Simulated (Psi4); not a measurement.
# MoH2O4 (molybdic acid): M06-2X/def2-SVP (core potential), part 2 of 2

Psi4 1.11.

### Step 3. The doublet cation

The input, input.in:

```
memory 2.2 GB

molecule {
  1 2
  O
  Mo 1 1.675455
  O 2 1.675462 1 109.20653
  O 2 1.869465 1 108.76955 3 -120.06705
  O 2 1.869452 1 110.00701 3 119.30591
  H 4 0.960771 2 123.2499 1 134.28095
  H 5 0.960764 2 123.25297 1 14.71854
  symmetry c1
}

set {
  basis                def2-SVP
  reference            uks
  puream               true
  e_convergence        1e-09
  d_convergence        1e-08
  scf_type             pk
  dft_radial_points    99
  dft_spherical_points 590
  maxiter              100
}

E, wfn = gradient("m06-2x", return_wfn=True)
print_variables()
```

Run with:

```sh
$ psi4 -i input.in -o input.out -n 1
```

input.out:

```text
Psi4 1.11 release

gradient() will perform analytic gradient computation.

   => Loading Basis Set <=

    Name: DEF2-SVP
    Role: ORBITAL
    Keyword: BASIS

    !!!  WARNING: ECP capability is in beta. Please check occupations closely.  !!!

         ---------------------------------------------------------
                                   SCF
                              UKS Reference
                        1 Threads,   2098 MiB Core
         ---------------------------------------------------------

  ==> Geometry <==

    Molecular point group: c1
    Full point group: C1

    Geometry (in Angstrom), charge = 1, multiplicity = 2:

       Center              X                  Y                   Z               Mass
    ------------   -----------------  -----------------  -----------------  -----------------
         O            0.000005796225    -0.028091278971    -1.695417386743    15.994914619570
         MO           0.000005796225    -0.028091278971    -0.019962386743    97.905404820000
         O            0.000005796225    -1.610295192849     0.531221510294    15.994914619570
         O           -1.531863640533     0.858725782998     0.581561439510    15.994914619570
         O            1.531821911962     0.831731609891     0.619642778700    15.994914619570
         H           -2.095504878208     0.520354450563     1.282199941892     1.007825032230
         H            2.095420084678     1.382176288020     0.069701673011     1.007825032230

  Running in c1 symmetry.

  Rotational constants: A =      0.12948  B =      0.11648  C =      0.10972 [cm^-1]
  Rotational constants: A =   3881.73627  B =   3492.11567  C =   3289.17502 [MHz]
  Nuclear repulsion =  226.529775718875555

  Charge       = 1
  Multiplicity = 2
  Electrons    = 47
  Nalpha       = 24
  Nbeta        = 23

  ==> Algorithm <==

  SCF Algorithm Type is PK.
  DIIS enabled.
  MOM disabled.
  Fractional occupation disabled.
  Guess Type is SAD.
  Energy threshold   = 1.00e-09
  Density threshold  = 1.00e-08
  Integral threshold = 1.00e-12

  ==> Primary Basis <==

  Basis Set: DEF2-SVP
    Blend: DEF2-SVP
    Number of shells: 41
    Number of basis functions: 97
    Number of Cartesian functions: 106
    Spherical Harmonics?: true
    Max angular momentum: 3

  Core potential: DEF2-SVP
    Number of shells: 4
    Number of ECP primitives: 14
    Number of ECP core electrons: 28
    Max angular momentum: 3

  ==> DFT Potential <==

   => LibXC <=

    Version 7.1.2

   => Composite Functional: M06-2X <=

    Deriv               =              1
    GGA                 =           TRUE
    Meta                =           TRUE

    Exchange Hybrid     =           TRUE
    MP2 Hybrid          =          FALSE

   => Exchange Functionals <=

    1.0000   XC_HYB_MGGA_X_M06_2X

   => Exact (HF) Exchange <=

    0.5400               HF

   => Correlation Functionals <=

    1.0000   XC_MGGA_C_M06_2X

   => LibXC Density Thresholds  <==

    XC_MGGA_C_M06_2X:  1.00E-12
    XC_HYB_MGGA_X_M06_2X:  1.00E-15

   => Molecular Quadrature <=

    Radial Scheme          =       TREUTLER
    Pruning Scheme         =           NONE
    Nuclear Scheme         =       TREUTLER

    Blocking Scheme        =         OCTREE
    BS radius alpha        =              1
    Pruning alpha          =              1
    Radial Points          =             99
    Spherical Points       =            590
    Total Points           =         392433
    Total Blocks           =           2868
    Max Points             =            256
    Max Functions          =             95
    Weights Tolerance      =       1.00E-15

  ==> Integral Setup <==

  Using in-core PK algorithm.
   Calculation information:
      Number of atoms:                   7
      Number of AO shells:              41
      Number of primitives:             77
      Number of atomic orbitals:       106
      Number of basis functions:        97

      Integral cutoff                 1.00e-12
      Number of threads:                 1

  Performing in-core PK
  Using 22595762 doubles for integral storage.
  We computed 331484 shell quartets total.
  Whereas there are 371091 unique shell quartets.

  ==> DiskJK: Disk-Based J/K Matrices <==

    J tasked:                  Yes
    K tasked:                  Yes
    wK tasked:                  No
    Memory [MiB]:              675
    Schwarz Cutoff:          1E-12

  Cached 33.3% of DFT collocation blocks in 0.665 [GiB].

  Minimum eigenvalue in the overlap matrix is 1.3475173298E-02.
  Reciprocal condition number of the overlap matrix is 3.1176475240E-03.
    Using symmetric orthogonalization.

  ==> Pre-Iterations <==

  SCF Guess: Superposition of Atomic Densities via on-the-fly atomic UHF (no occupation information).

   -------------------------
    Irrep   Nso     Nmo
   -------------------------
     A         97      97
   -------------------------
    Total      97      97
   -------------------------

  ==> Iterations <==

                        Total Energy        Delta E     RMS |[F,P]|

   @UKS iter SAD:  -368.64542299493849   -3.68645e+02   0.00000e+00
   @UKS iter   1:  -368.72629076101146   -8.08678e-02   1.33284e-02 ADIIS/DIIS
   @UKS iter   2:  -364.56703162431165    4.15926e+00   3.49976e-02 ADIIS/DIIS
   @UKS iter   3:  -369.46173232624096   -4.89470e+00   4.20446e-03 ADIIS/DIIS
   @UKS iter   4:  -369.49423775931871   -3.25054e-02   2.87332e-03 ADIIS/DIIS
   @UKS iter   5:  -369.52364221603096   -2.94045e-02   8.33333e-04 ADIIS/DIIS
   @UKS iter   6:  -369.52668100705495   -3.03879e-03   3.87483e-04 ADIIS/DIIS
   @UKS iter   7:  -369.52762490686445   -9.43900e-04   2.01579e-04 ADIIS/DIIS
   @UKS iter   8:  -369.52825033156569   -6.25425e-04   7.31432e-05 DIIS
   @UKS iter   9:  -369.52852176562311   -2.71434e-04   4.95109e-05 DIIS
   @UKS iter  10:  -369.52857345729774   -5.16917e-05   3.54337e-05 DIIS
   @UKS iter  11:  -369.52860935654707   -3.58992e-05   1.92677e-05 DIIS
   @UKS iter  12:  -369.52863078469204   -2.14281e-05   1.17158e-05 DIIS
   @UKS iter  13:  -369.52864217940129   -1.13947e-05   9.36763e-06 DIIS
   @UKS iter  14:  -369.52865323594631   -1.10565e-05   5.43244e-06 DIIS
   @UKS iter  15:  -369.52865792147497   -4.68553e-06   2.41157e-06 DIIS
   @UKS iter  16:  -369.52865818308959   -2.61615e-07   2.58049e-06 DIIS
   @UKS iter  17:  -369.52865843728523   -2.54196e-07   1.21054e-06 DIIS
   @UKS iter  18:  -369.52865848717590   -4.98907e-08   6.86959e-07 DIIS
   @UKS iter  19:  -369.52865849481856   -7.64265e-09   4.63709e-07 DIIS
   @UKS iter  20:  -369.52865850143411   -6.61555e-09   2.29070e-07 DIIS
   @UKS iter  21:  -369.52865850313646   -1.70235e-09   1.50181e-07 DIIS
   @UKS iter  22:  -369.52865850404243   -9.05970e-10   1.26751e-07 DIIS
   @UKS iter  23:  -369.52865850455038   -5.07953e-10   8.37719e-08 DIIS
   @UKS iter  24:  -369.52865850515479   -6.04416e-10   5.33568e-08 DIIS
   @UKS iter  25:  -369.52865850542162   -2.66823e-10   3.32940e-08 DIIS
   @UKS iter  26:  -369.52865850550228   -8.06608e-11   2.60281e-08 DIIS
   @UKS iter  27:  -369.52865850556151   -5.92308e-11   2.61729e-08 DIIS
   @UKS iter  28:  -369.52865850558157   -2.00657e-11   1.93691e-08 DIIS
   @UKS iter  29:  -369.52865850562017   -3.85967e-11   1.54955e-08 DIIS
   @UKS iter  30:  -369.52865850563586   -1.56888e-11   1.37485e-08 DIIS
   @UKS iter  31:  -369.52865850565354   -1.76783e-11   9.13445e-09 DIIS
  Energy and wave function converged.

  ==> Post-Iterations <==

   Electrons on quadrature grid:
      Nalpha   =   23.9999996055 ; deviation = -3.945e-07
      Nbeta    =   22.9999995882 ; deviation = -4.118e-07
      Ntotal   =   46.9999991938 ; deviation = -8.062e-07

   @Spin Contamination Metric:   9.054167650E-02
   @S^2 Expected:                7.500000000E-01
   @S^2 Observed:                8.405416765E-01
   @S   Expected:                5.000000000E-01
   @S   Observed:                5.000000000E-01

    Orbital Energies [Eh]
    ---------------------

    Alpha Occupied:

       1A    -20.000672     2A    -20.000669     3A    -19.905362
       4A    -19.905354     5A     -3.121216     6A     -2.113420
       7A     -2.090864     8A     -2.078446     9A     -1.365829
      10A     -1.349838    11A     -1.334534    12A     -1.330912
      13A     -0.862541    14A     -0.855663    15A     -0.828455
      16A     -0.812560    17A     -0.783041    18A     -0.769813
      19A     -0.753598    20A     -0.744549    21A     -0.692199
      22A     -0.674319    23A     -0.665946    24A     -0.643003

    Alpha Virtual:

      25A     -0.309700    26A     -0.299970    27A     -0.253236
      28A     -0.230443    29A     -0.218061    30A     -0.180138
      31A     -0.131143    32A     -0.105771    33A     -0.095996
      34A     -0.022168    35A     -0.007852    36A      0.004583
      37A      0.111904    38A      0.114698    39A      0.128442
      40A      0.157784    41A      0.162864    42A      0.189937
      43A      0.208400    44A      0.221763    45A      0.497566
      46A      0.498781    47A      0.763553    48A      0.765828
      49A      0.778916    50A      0.788271    51A      0.789682
      52A      0.855842    53A      0.859963    54A      0.906271
      55A      0.923705    56A      0.956309    57A      0.971044
      58A      1.000900    59A      1.030826    60A      1.046470
      61A      1.116400    62A      1.145468    63A      1.149574
      64A      1.164096    65A      1.194620    66A      1.235736
      67A      1.242855    68A      1.257059    69A      1.349260
      70A      1.361031    71A      1.385459    72A      1.453000
      73A      1.511625    74A      1.664854    75A      2.058233
      76A      2.059646    77A      2.350253    78A      2.351460
      79A      2.357277    80A      2.393404    81A      2.482640
      82A      2.511779    83A      2.529930    84A      2.556002
      85A      2.556774    86A      2.578349    87A      2.587553
      88A      2.600454    89A      2.644797    90A      2.759500
      91A      2.769183    92A      2.776943    93A      2.835461
      94A      3.190468    95A      3.493714    96A      3.507301
      97A     38.972095

    Beta Occupied:

       1A    -19.986935     2A    -19.986924     3A    -19.905885
       4A    -19.905877     5A     -3.131454     6A     -2.124966
       7A     -2.104555     8A     -2.086824     9A     -1.340881
      10A     -1.332778    11A     -1.311076    12A     -1.299435
      13A     -0.855204    14A     -0.847017    15A     -0.791795
      16A     -0.774756    17A     -0.754670    18A     -0.737600
      19A     -0.722367    20A     -0.678728    21A     -0.666335
      22A     -0.651554    23A     -0.644730

    Beta Virtual:

      24A     -0.460105    25A     -0.309043    26A     -0.292835
      27A     -0.253919    28A     -0.213782    29A     -0.205416
      30A     -0.178693    31A     -0.129871    32A     -0.102594
      33A     -0.095803    34A     -0.022606    35A     -0.008077
      36A      0.003299    37A      0.111354    38A      0.116343
      39A      0.128824    40A      0.159497    41A      0.166400
      42A      0.192209    43A      0.207593    44A      0.223272
      45A      0.497355    46A      0.498852    47A      0.773713
      48A      0.780171    49A      0.792717    50A      0.796024
      51A      0.818379    52A      0.858425    53A      0.860221
      54A      0.927629    55A      0.933345    56A      0.963665
      57A      0.969690    58A      1.023276    59A      1.027364
      60A      1.051217    61A      1.118217    62A      1.139786
      63A      1.150880    64A      1.169809    65A      1.193293
      66A      1.241890    67A      1.243589    68A      1.254950
      69A      1.349573    70A      1.365376    71A      1.387127
      72A      1.462937    73A      1.516153    74A      1.665696
      75A      2.058112    76A      2.059490    77A      2.389716
      78A      2.394671    79A      2.397760    80A      2.436262
      81A      2.486661    82A      2.514604    83A      2.553808
      84A      2.558495    85A      2.577522    86A      2.597085
      87A      2.606346    88A      2.640523    89A      2.668097
      90A      2.760800    91A      2.775606    92A      2.776462
      93A      2.835436    94A      3.200725    95A      3.493174
      96A      3.506809    97A     38.979003

    Final Occupation by Irrep:
              A
    DOCC [    23 ]
    SOCC [     1 ]
    NA   [    24 ]
    NB   [    23 ]

  @UKS Final Energy:  -369.52865850565354

   => Energetics <=

    Nuclear Repulsion Energy =            226.5297757188755554
    One-Electron Energy =                -968.9122341329455139
    Two-Electron Energy =                 393.3246938868080065
    DFT Exchange-Correlation Energy =     -20.4708939783915440
    Empirical Dispersion Energy =           0.0000000000000000
    VV10 Nonlocal Energy =                  0.0000000000000000
    Total Energy =                       -369.5286585056535387

  UHF NO Occupations:
  HONO-2 :   22  A 1.9966355
  HONO-1 :   23  A 1.9612108
  HONO-0 :   24  A 1.0000000
  LUNO+0 :   25  A 0.0387892
  LUNO+1 :   26  A 0.0033645
  LUNO+2 :   27  A 0.0017083
  LUNO+3 :   28  A 0.0010538

Computation Completed

Properties will be evaluated at   0.000000,   0.000000,   0.000000 [a0]

Properties computed using the SCF density matrix

 Multipole Moments:

 ------------------------------------------------------------------------------------
     Multipole            Electronic (a.u.)      Nuclear  (a.u.)        Total (a.u.)
 ------------------------------------------------------------------------------------

 L = 1.  Multiply by 2.5417464519 to convert [e a0] to [Debye]
 Dipole X            :          0.0004731           -0.0004625            0.0000106
 Dipole Y            :         -3.3696152            3.6392727            0.2696576
 Dipole Z            :         -2.3944598            2.5860806            0.1916208
 Magnitude           :                                                    0.3308077

 ------------------------------------------------------------------------------------

	total time  =         66 seconds =       1.10 minutes

         ------------------------------------------------------------
                                   SCF GRAD
         ------------------------------------------------------------

  ==> Geometry <==

    Molecular point group: c1
    Full point group: C1

    Geometry (in Angstrom), charge = 1, multiplicity = 2:

       Center              X                  Y                   Z               Mass
    ------------   -----------------  -----------------  -----------------  -----------------
         O            0.000005796225    -0.028091278971    -1.695417386743    15.994914619570
         MO           0.000005796225    -0.028091278971    -0.019962386743    97.905404820000
         O            0.000005796225    -1.610295192849     0.531221510294    15.994914619570
         O           -1.531863640533     0.858725782998     0.581561439510    15.994914619570
         O            1.531821911962     0.831731609891     0.619642778700    15.994914619570
         H           -2.095504878208     0.520354450563     1.282199941892     1.007825032230
         H            2.095420084678     1.382176288020     0.069701673011     1.007825032230

  Nuclear repulsion =  226.529775718875555

  ==> Basis Set <==

  Basis Set: DEF2-SVP
    Blend: DEF2-SVP
    Number of shells: 41
    Number of basis functions: 97
    Number of Cartesian functions: 106
    Spherical Harmonics?: true
    Max angular momentum: 3

  Core potential: DEF2-SVP
    Number of shells: 4
    Number of ECP primitives: 14
    Number of ECP core electrons: 28
    Max angular momentum: 3

  ==> DirectJKGrad: Integral-Direct SCF Gradients <==

    Gradient:                    1
    J tasked:                  Yes
    K tasked:                  Yes
    wK tasked:                  No
    Integrals threads:           1
    Schwarz Cutoff:          1E-12

  ==> DFT Potential <==

   => LibXC <=

    Version 7.1.2

   => Composite Functional: M06-2X <=

    Deriv               =              1
    GGA                 =           TRUE
    Meta                =           TRUE

    Exchange Hybrid     =           TRUE
    MP2 Hybrid          =          FALSE

   => Exchange Functionals <=

    1.0000   XC_HYB_MGGA_X_M06_2X

   => Exact (HF) Exchange <=

    0.5400               HF

   => Correlation Functionals <=

    1.0000   XC_MGGA_C_M06_2X

   => LibXC Density Thresholds  <==

    XC_MGGA_C_M06_2X:  1.00E-12
    XC_HYB_MGGA_X_M06_2X:  1.00E-15

   => Molecular Quadrature <=

    Radial Scheme          =       TREUTLER
    Pruning Scheme         =           NONE
    Nuclear Scheme         =       TREUTLER

    Blocking Scheme        =         OCTREE
    BS radius alpha        =              1
    Pruning alpha          =              1
    Radial Points          =             99
    Spherical Points       =            590
    Total Points           =         392433
    Total Blocks           =           2868
    Max Points             =            256
    Max Functions          =             95
    Weights Tolerance      =       1.00E-15

  -Total Gradient:
     Atom            X                  Y                   Z
    ------   -----------------  -----------------  -----------------
       1        0.000991399004     0.007241801080     0.032940894692
       2        0.000006976020    -0.077328651848    -0.054946108152
       3       -0.000993234816     0.033491296509    -0.003998237210
       4       -0.041684397362     0.018998832738     0.022274912584
       5        0.041682552454     0.027289747644     0.010609198015
       6        0.013758007976     0.000876828407    -0.011551260224
       7       -0.013761199267    -0.010625124113     0.004631447127

	total time  =          6 seconds =       0.10 minutes

  Variable Map:
  ----------------------------------------------------------------------------
  "CURRENT ENERGY"              =>    -369.528658505654
  "CURRENT REFERENCE ENERGY"    =>    -369.528658505654
  "DD SOLVATION ENERGY"         =>       0.000000000000
  "DFT FUNCTIONAL TOTAL ENERGY" =>    -369.528658505654
  "DFT TOTAL ENERGY"            =>    -369.528658505654
  "DFT VV10 ENERGY"             =>       0.000000000000
  "DFT XC ENERGY"               =>     -20.470893978392
  "GRID ELECTRONS ALPHA"        =>      23.999999605530
  "GRID ELECTRONS BETA"         =>      22.999999588241
  "GRID ELECTRONS TOTAL"        =>      46.999999193771
  "NUCLEAR REPULSION ENERGY"    =>     226.529775718876
  "ONE-ELECTRON ENERGY"         =>    -968.912234132946
  "PCM POLARIZATION ENERGY"     =>       0.000000000000
  "PE ENERGY"                   =>       0.000000000000
  "SCF ITERATION ENERGY"        =>    -369.528658505654
  "SCF ITERATIONS"              =>      31.000000000000
  "SCF TOTAL ENERGY"            =>    -369.528658505654
  "TWO-ELECTRON ENERGY"         =>     393.324693886808
  "XC GRID RADIAL POINTS"       =>      99.000000000000
  "XC GRID SPHERICAL POINTS"    =>     590.000000000000
  "XC GRID TOTAL POINTS"        =>  392433.000000000000

  Array Variable Map:
  ----------------------------------------------------------------------------
  "CURRENT DIPOLE"              =>       0.000010619217 ... 0.191620786030 1 by 3
  "CURRENT GRADIENT"            =>       0.000991399004 ... 0.004631447127 7 by 3
  "DFT TOTAL GRADIENT"          =>       0.000991399004 ... 0.004631447127 7 by 3
  "SCF DIPOLE"                  =>       0.000010619217 ... 0.191620786030 1 by 3
  "SCF TOTAL ENERGIES"          =>    -368.645422994938 ... -369.528658505654 1 by 32
  "SCF TOTAL GRADIENT"          =>       0.000991399004 ... 0.004631447127 7 by 3

    Psi4 run time: 0:01:11.59
```

Run time: 73 s. Hardware: 1 thread of Intel Xeon 6975P-C (Granite Rapids), shared host; peak memory 1.1 GiB.

### Step 4. What came out

This closing draws on all 2 parts.

Level: M06-2X/def2-SVP (core potential).

| quantity | value |
| --- | --- |
| singlet MoH2O4: total energy | -369.95484 Eh |
| singlet MoH2O4: dipole moment | 2.50 D |
| singlet MoH2O4: HOMO energy | -10.78 eV |
| singlet MoH2O4: LUMO energy | -1.19 eV |
| singlet MoH2O4: HOMO–LUMO gap | 9.58 eV |
| singlet MoH2O4: largest force on an atom | 0.864 eV/Å |
| doublet cation: total energy | -369.52866 Eh |
| doublet cation: HOMO energy (highest over α and β) | -17.50 eV |
| doublet cation: LUMO energy (lowest over α and β) | -12.52 eV |
| doublet cation: ⟨S²⟩ | 0.841 |
| doublet cation: largest force on an atom | 4.878 eV/Å |
| vertical ionisation energy (to the doublet cation) | 11.597 eV |

In words: The vertical ionisation energy comes to 11.60 eV (267 kcal/mol). The largest force (singlet MoH2O4) is 0.86 eV/Å: the shape isn't a stationary point for this species at this level. −ε(HOMO) before ionisation, 10.78 eV, is 0.82 eV below this ionisation energy.
